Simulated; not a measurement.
# VN: the cost of one run

Method: DFT PBE, scalar-relativistic, plane waves, PAW.

### 1 The system as given

It takes space group F-43m (No. 216, cubic). Conventional cell: a = 4.751 Å, b = 4.751 Å, c = 4.751 Å, α = 90.00°, β = 90.00°, γ = 90.00°. V (site symmetry -43m) is surrounded by 4 N at 2.06 Å. N (site symmetry -43m) is surrounded by 4 V at 2.06 Å.

As a file:

```
V N
1.0
     0.00000    2.37555    2.37555
     2.37555    0.00000    2.37555
     2.37555    2.37555    0.00000
V N
1 1
Direct
  0.00000 0.00000 0.00000
  0.75000 0.75000 0.75000
```

The cell is invented: species swapped into a database cell of AgBr (F-43m, No. 216), with V on the Ag sites and N on the Br sites. The dimensions are guesses.

### 2 Probe: one point on a coarse mesh

Contents of input.yaml:

```yaml
crystal:
  lattice:
    - [0.0, 2.37555072, 2.37555072]
    - [2.37555072, 0.0, 2.37555072]
    - [2.37555072, 2.37555072, 0.0]
  atoms:
    - { symbol: V, position: [0.0, 0.0, 0.0], spin: 2.0 }
    - { symbol: "N", position: [0.75, 0.75, 0.75] }
basis:
  ecutwfc: 420
kpoints:
  mp_grid: { grid: [6, 6, 6] }
hamiltonian:
  xc: pbe
scf:
  occupations: { method: gaussian, width: 0.1 }
  lower_state_search: "off"
output:
  forces: true
  stress: true
  eigenvalues: true
  populations: true
magnetization:
  spin_polarized: true
```

Launch:

```
$ dft run input.yaml --threads 1 --pin off --max-ram 2560MiB --backend cpu --events-out ev --progress --plain --runs-dir out
```

Q: Estimate wall time and peak memory on 1 thread of Arm Neoverse V1, shared host.

About 2.6 s, with a peak of 0.27 GiB.
